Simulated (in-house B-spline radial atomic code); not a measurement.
# Excited states and polarisability of Ts¹⁷⁺ by several methods

Aim: excitation energies, oscillator strengths, polarisability and C6 of Ts¹⁷⁺ by linear response on several mean fields, with the cost of each.

Program: in-house B-spline radial atomic code version 1. Level of theory: linear response of a closed shell, each method with its own adiabatic kernel; spin-free one-electron X2C, finite nucleus; B-spline basis; no spin-orbit coupling, no double excitations; only terms of natural parity, (−1)^L, with L up to 3 are computed. These are calculated values, not measurements, unless marked.

## (1) The system

```
element       : tennessine (Z = 117)
charge        : +17
configuration : [Rn] 5f14 (from the isoelectronic series)
runs          : TDHF; PBE; OLYP; BLYP; BHandHLYP; ωB97X
```

The outer shells:

Ts¹⁷⁺
```
[Rn] core
5f [↑↓][↑↓][↑↓][↑↓][↑↓][↑↓][↑↓]
```

Rows of excitations, here in order of energy, give L, multiplicity, 0 for full response or 1 for Tamm-Dancoff, hole, particle, weight of that channel, energy (hartree) and multipole strength; threshold is minus the highest occupied level of the method. polarisability lists the dipole (1), quadrupole (2) and octupole (3) values; f_sum adds the dipole strengths of the shells that respond, at most the outer three principal shells; real and imaginary give α at real and imaginary frequencies.

## (2) TDHF

The run's settings:

```ini
Z = 117
electrons = 100.0
configuration = [Rn] 5f14
hamiltonian = x2c
method = hf
box_radius = 6.43
rms_radius = 6.128898200322215
intervals = 66
```

The run is started by

```sh
> python run_td.py task.json out
```

One command runs all members of the session, one after another, from task.json.

Results of the run (chosen fields of its result record, rounded):

```text
status: converged
c6 [hartree bohr^6]: 2.175391
f_sum: 81.9399
imaginary [hartree, bohr^3]:
  u: [0.0, 2.29, 5.35, 9.16, 15.3, 22.9, 34.4, 53.5, 76.4, 115.0, 191.0, 382.0]
  alpha: [0.725429, 0.594288, 0.363092, 0.211075, 0.10815, 0.0596311, 0.0318694, 0.0159802, 0.00904763, 0.00459242, 0.00188945, 0.00052157]
real [hartree, bohr^3]: {"omega": [0.373, 0.933, 1.49, 2.05, 2.61, 2.99, 3.36], "alpha": [0.730039, 0.755652, 0.810075, 0.913431, 1.12527, 1.44347, 2.3403]}
excitations:
  - [1, 3, 0, "6p", "6d", 0.995, 3.23834, 0.0]
  - [1, 3, 1, "6p", "6d", 0.997, 3.24391, 0.0]
  - [3, 3, 0, "6p", "6d", 0.996, 3.29329, 0.0]
  - [3, 3, 1, "6p", "6d", 0.997, 3.30392, 0.0]
  - [3, 1, 0, "6p", "6d", 0.999, 3.43269, 4.5475]
  - [3, 1, 1, "6p", "6d", 0.999, 3.43685, 4.5394]
  - [1, 1, 0, "6p", "6d", 0.959, 3.73182, 4.7648]
  - [1, 1, 1, "6p", "6d", 0.968, 3.78679, 5.7595]
  - [1, 3, 0, "6p", "7s", 0.994, 4.75179, 0.0]
  - [1, 3, 1, "6p", "7s", 0.993, 4.75291, 0.0]
  - [1, 1, 0, "6p", "7s", 0.993, 4.81568, 1.6702]
  - [1, 1, 1, "6p", "7s", 0.992, 4.81771, 1.7854]
  - [1, 3, 0, "5f", "6d", 0.995, 5.22207, 0.0]
  - [1, 3, 1, "5f", "6d", 0.995, 5.22503, 0.0]
  - "... 82 more rows left out ..."
polarisability [au]: {"1": 0.7254292, "2": 0.4166815, "3": 0.8210895}
threshold [hartree]: 14.57378
highest [hartree]: ["6p", -14.57378]
lowest_empty [hartree]: -10.37194
responding_from_n: 4
orbital_gaps [hartree]: {"6p-7s": 5.477103, "6p-7p": 6.989542, "6p-6d": 4.201836, "6p-6f": 7.118413}
```

Wall time 11 s (1 thread of Arm Neoverse N1, shared host); peak memory 0.21 GiB.

Lowest ¹P state: 6p→6d ¹P at 101.55 eV, oscillator strength 4.76. Without spin-orbit coupling the levels of so heavy an atom are a model. α = 0.7254 bohr³.

The states in eV; those that feel the box are left out:

```
   state  weight  full (eV)  Tamm-Dancoff (eV)     f
6p→6d ³P    0.99     88.120             88.271     -
6p→6d ³F    1.00     89.615             89.904     -
6p→6d ¹F    1.00     93.408             93.521     -
6p→6d ¹P    0.96     101.55             103.04  4.76
6p→7s ³P    0.99     129.30             129.33     -
6p→7s ¹P    0.99     131.04             131.10  1.67
5f→6d ³P    0.99     142.10             142.18     -
5f→6d ³F    1.00     145.21             145.28     -
5f→6d ¹F    1.00     146.38             146.41     -
5f→6d ¹P    0.99     147.76             148.12  2.36
6p→5g ³F    1.00     162.81             162.88     -
6p→5g ¹F    0.99     166.54             166.63     -
6p→7p ³S    0.99     169.67             169.70     -
6p→6f ³D    0.74     170.47             170.49     -
```

## (3) PBE

The settings differ from step 2 so:

```diff
@@ -4,3 +4,3 @@
 hamiltonian = x2c
-method = hf
+method = pbe,pbe
 box_radius = 6.43
```

Results of the run:

```text
status: converged
c6 [hartree bohr^6]: 2.178506
f_sum: 81.8871
excitations:
  - [1, 3, 0, "6p", "6d", 0.998, 3.2405, 0.0]
  - [1, 3, 1, "6p", "6d", 0.999, 3.24291, 0.0]
  - [3, 3, 0, "6p", "6d", 0.998, 3.26542, 0.0]
  - [3, 3, 1, "6p", "6d", 0.999, 3.26743, 0.0]
  - [3, 1, 0, "6p", "6d", 0.998, 3.38154, 4.0739]
  - [3, 1, 1, "6p", "6d", 0.999, 3.38396, 4.209]
  - [1, 1, 0, "6p", "6d", 0.952, 3.69878, 4.4217]
  - [1, 1, 1, "6p", "6d", 0.962, 3.75383, 5.3572]
  - [1, 3, 0, "6p", "7s", 0.999, 4.60919, 0.0]
  - [1, 3, 1, "6p", "7s", 0.999, 4.60955, 0.0]
  - [1, 1, 0, "6p", "7s", 0.984, 4.66594, 1.6792]
  - [1, 1, 1, "6p", "7s", 0.981, 4.66809, 1.8417]
  - [1, 3, 0, "5f", "6d", 0.999, 5.12067, 0.0]
  - [1, 3, 1, "5f", "6d", 0.999, 5.12151, 0.0]
  - [3, 3, 0, "5f", "6d", 0.997, 5.13934, 0.0]
  - [3, 3, 1, "5f", "6d", 0.998, 5.13989, 0.0]
  - "... 80 more rows left out ..."
polarisability [au]: {"1": 0.725403, "2": 0.4233952, "3": 0.8128405}
threshold [hartree]: 14.13359
highest [hartree]: ["6p", -14.13359]
lowest_empty [hartree]: -10.79898
orbital_gaps [hartree]: {"6p-7s": 4.632698, "6p-7p": 6.213087, "6p-6d": 3.334618, "6p-6f": 6.207302}
```

It took 9.1 s on 1 thread of Arm Neoverse N1, shared host; peak memory 0.25 GiB.

The first dipole-allowed state is 6p→6d ¹P, 100.65 eV (f = 4.42). Without spin-orbit coupling the levels of so heavy an atom are a model. α = 0.7254 bohr³.

## (4) OLYP

The settings differ from step 3 so:

```diff
@@ -4,3 +4,3 @@
 hamiltonian = x2c
-method = pbe,pbe
+method = optx,lyp
 box_radius = 6.43
```

Results of the run:

```text
status: converged
c6 [hartree bohr^6]: 2.166494
f_sum: 81.8975
excitations:
  - [1, 3, 0, "6p", "6d", 0.997, 3.22935, 0.0]
  - [1, 3, 1, "6p", "6d", 0.998, 3.23365, 0.0]
  - [3, 3, 0, "6p", "6d", 0.998, 3.26163, 0.0]
  - [3, 3, 1, "6p", "6d", 0.999, 3.26502, 0.0]
  - [3, 1, 0, "6p", "6d", 0.999, 3.38945, 4.0801]
  - [3, 1, 1, "6p", "6d", 0.999, 3.39191, 4.2019]
  - [1, 1, 0, "6p", "6d", 0.953, 3.70715, 4.4546]
  - [1, 1, 1, "6p", "6d", 0.962, 3.76123, 5.3788]
  - [1, 3, 0, "6p", "7s", 0.999, 4.59436, 0.0]
  - [1, 3, 1, "6p", "7s", 0.999, 4.59528, 0.0]
  - [1, 1, 0, "6p", "7s", 0.986, 4.66399, 1.7045]
  - [1, 1, 1, "6p", "7s", 0.983, 4.66657, 1.8802]
  - "... 84 more rows left out ..."
polarisability [au]: {"1": 0.7230156, "2": 0.419439, "3": 0.8052654}
threshold [hartree]: 14.1654
highest [hartree]: ["6p", -14.1654]
lowest_empty [hartree]: -10.81546
orbital_gaps [hartree]: {"6p-7s": 4.620302, "6p-7p": 6.133581, "6p-6d": 3.349949, "6p-6f": 6.202594}
```

It took 9.1 s on 1 thread of Arm Neoverse N1, shared host; peak memory 0.25 GiB.

The first dipole-allowed state is 6p→6d ¹P, 100.88 eV (f = 4.45). Without spin-orbit coupling the levels of so heavy an atom are a model. α = 0.7230 bohr³.

## (5) BLYP

The settings differ from step 4 so:

```diff
@@ -4,3 +4,3 @@
 hamiltonian = x2c
-method = optx,lyp
+method = b88,lyp
 box_radius = 6.43
```

Results of the run:

```text
status: converged
c6 [hartree bohr^6]: 2.178229
f_sum: 81.8868
excitations:
  - [1, 3, 0, "6p", "6d", 0.998, 3.2283, 0.0]
  - [1, 3, 1, "6p", "6d", 0.999, 3.23074, 0.0]
  - [3, 3, 0, "6p", "6d", 0.998, 3.25334, 0.0]
  - [3, 3, 1, "6p", "6d", 0.999, 3.25538, 0.0]
  - [3, 1, 0, "6p", "6d", 0.998, 3.37758, 4.0636]
  - [3, 1, 1, "6p", "6d", 0.999, 3.3801, 4.2177]
  - [1, 1, 0, "6p", "6d", 0.95, 3.69484, 4.3574]
  - [1, 1, 1, "6p", "6d", 0.959, 3.75031, 5.2883]
  - "... 88 more rows left out ..."
polarisability [au]: {"1": 0.7252851, "2": 0.4249602, "3": 0.8167927}
threshold [hartree]: 14.12667
highest [hartree]: ["6p", -14.12667]
lowest_empty [hartree]: -10.80158
orbital_gaps [hartree]: {"6p-7s": 4.594261, "6p-7p": 6.141886, "6p-6d": 3.325089, "6p-6f": 6.174805}
```

Run time: 9.3 s. Hardware: 1 thread of Arm Neoverse N1, shared host; peak memory 0.25 GiB.

Lowest ¹P state: 6p→6d ¹P at 100.54 eV, oscillator strength 4.36. Without spin-orbit coupling the levels of so heavy an atom are a model. α = 0.7253 bohr³.

## (6) BHandHLYP

The settings differ from step 5 so:

```diff
@@ -4,3 +4,3 @@
 hamiltonian = x2c
-method = b88,lyp
+method = bhandhlyp
 box_radius = 6.43
```

Results of the run:

```text
status: converged
c6 [hartree bohr^6]: 2.174777
f_sum: 81.9137
excitations:
  - [1, 3, 0, "6p", "6d", 0.997, 3.23556, 0.0]
  - [1, 3, 1, "6p", "6d", 0.998, 3.2391, 0.0]
  - [3, 3, 0, "6p", "6d", 0.997, 3.27662, 0.0]
  - [3, 3, 1, "6p", "6d", 0.998, 3.28155, 0.0]
  - [3, 1, 0, "6p", "6d", 0.999, 3.40827, 4.2907]
  - [3, 1, 1, "6p", "6d", 0.999, 3.41056, 4.3759]
  - [1, 1, 0, "6p", "6d", 0.954, 3.7141, 4.5488]
  - [1, 1, 1, "6p", "6d", 0.964, 3.76916, 5.5145]
  - [1, 3, 0, "6p", "7s", 0.997, 4.64654, 0.0]
  - [1, 3, 1, "6p", "7s", 0.997, 4.6472, 0.0]
  - [1, 1, 0, "6p", "7s", 0.988, 4.71711, 1.6995]
  - [1, 1, 1, "6p", "7s", 0.986, 4.71932, 1.8558]
  - "... 84 more rows left out ..."
polarisability [au]: {"1": 0.7248546, "2": 0.4204303, "3": 0.8172185}
threshold [hartree]: 14.37535
highest [hartree]: ["6p", -14.37535]
lowest_empty [hartree]: -10.61318
orbital_gaps [hartree]: {"6p-7s": 5.020184, "6p-7p": 6.535879, "6p-6d": 3.762166, "6p-6f": 6.636359}
```

It took 12 s on 1 thread of Arm Neoverse N1, shared host; peak memory 0.25 GiB.

Lowest ¹P state: 6p→6d ¹P at 101.07 eV, oscillator strength 4.55. Without spin-orbit coupling the levels of so heavy an atom are a model. α = 0.7249 bohr³.

## (7) ωB97X

The settings differ from step 6 so:

```diff
@@ -4,3 +4,3 @@
 hamiltonian = x2c
-method = bhandhlyp
+method = wb97x
 box_radius = 6.43
```

Results of the run:

```text
status: converged
c6 [hartree bohr^6]: 2.177145
f_sum: 81.8972
excitations:
  - [1, 3, 0, "6p", "6d", 0.998, 3.26272, 0.0]
  - [1, 3, 1, "6p", "6d", 0.999, 3.26578, 0.0]
  - [3, 3, 0, "6p", "6d", 0.998, 3.28933, 0.0]
  - [3, 3, 1, "6p", "6d", 0.999, 3.29248, 0.0]
  - [3, 1, 0, "6p", "6d", 0.999, 3.39833, 4.1881]
  - [3, 1, 1, "6p", "6d", 0.999, 3.40105, 4.2415]
  - [1, 1, 0, "6p", "6d", 0.956, 3.71536, 4.6093]
  - [1, 1, 1, "6p", "6d", 0.966, 3.77074, 5.5493]
  - [1, 3, 0, "6p", "7s", 0.999, 4.71201, 0.0]
  - [1, 3, 1, "6p", "7s", 0.999, 4.7133, 0.0]
  - [1, 1, 0, "6p", "7s", 0.988, 4.75193, 1.5762]
  - [1, 1, 1, "6p", "7s", 0.986, 4.75454, 1.6741]
  - "... 84 more rows left out ..."
polarisability [au]: {"1": 0.7251638, "2": 0.4195748, "3": 0.8079262}
threshold [hartree]: 14.33625
highest [hartree]: ["6p", -14.33625]
lowest_empty [hartree]: -10.57645
orbital_gaps [hartree]: {"6p-7s": 5.116074, "6p-7p": 6.69106, "6p-6d": 3.759798, "6p-6f": 6.68467}
```

It took 14 s on 1 thread of Arm Neoverse N1, shared host; peak memory 0.25 GiB.

Lowest ¹P state: 6p→6d ¹P at 101.10 eV, oscillator strength 4.61. Without spin-orbit coupling the levels of so heavy an atom are a model. α = 0.7252 bohr³.

## (8) Results

```tsv
run	threshold (eV)	6p→6d ¹P (eV)	6p→6d ³P, Tamm-Dancoff (eV)	α (bohr³)	C6 (hartree bohr⁶)	time
TDHF	396.57	101.55	88.271	0.7254	2.175	11 s
PBE	384.59	100.65	88.244	0.7254	2.179	9.1 s
OLYP	385.46	100.88	87.992	0.7230	2.166	9.1 s
BLYP	384.41	100.54	87.913	0.7253	2.178	9.3 s
BHandHLYP	391.17	101.07	88.140	0.7249	2.175	12 s
ωB97X	390.11	101.10	88.866	0.7252	2.177	14 s
```

What this shows: α runs from 0.723 (OLYP) to 0.725 bohr³ (TDHF). The semilocal functionals put the threshold at 384.41 to 385.46 eV, under Hartree-Fock's 396.57 eV, through self-interaction. The dearest run, ωB97X, took 1.5 times as long as PBE. Spin-orbit coupling, absent here, splits and mixes these terms strongly in an ion this highly charged, so they need not match single real levels.
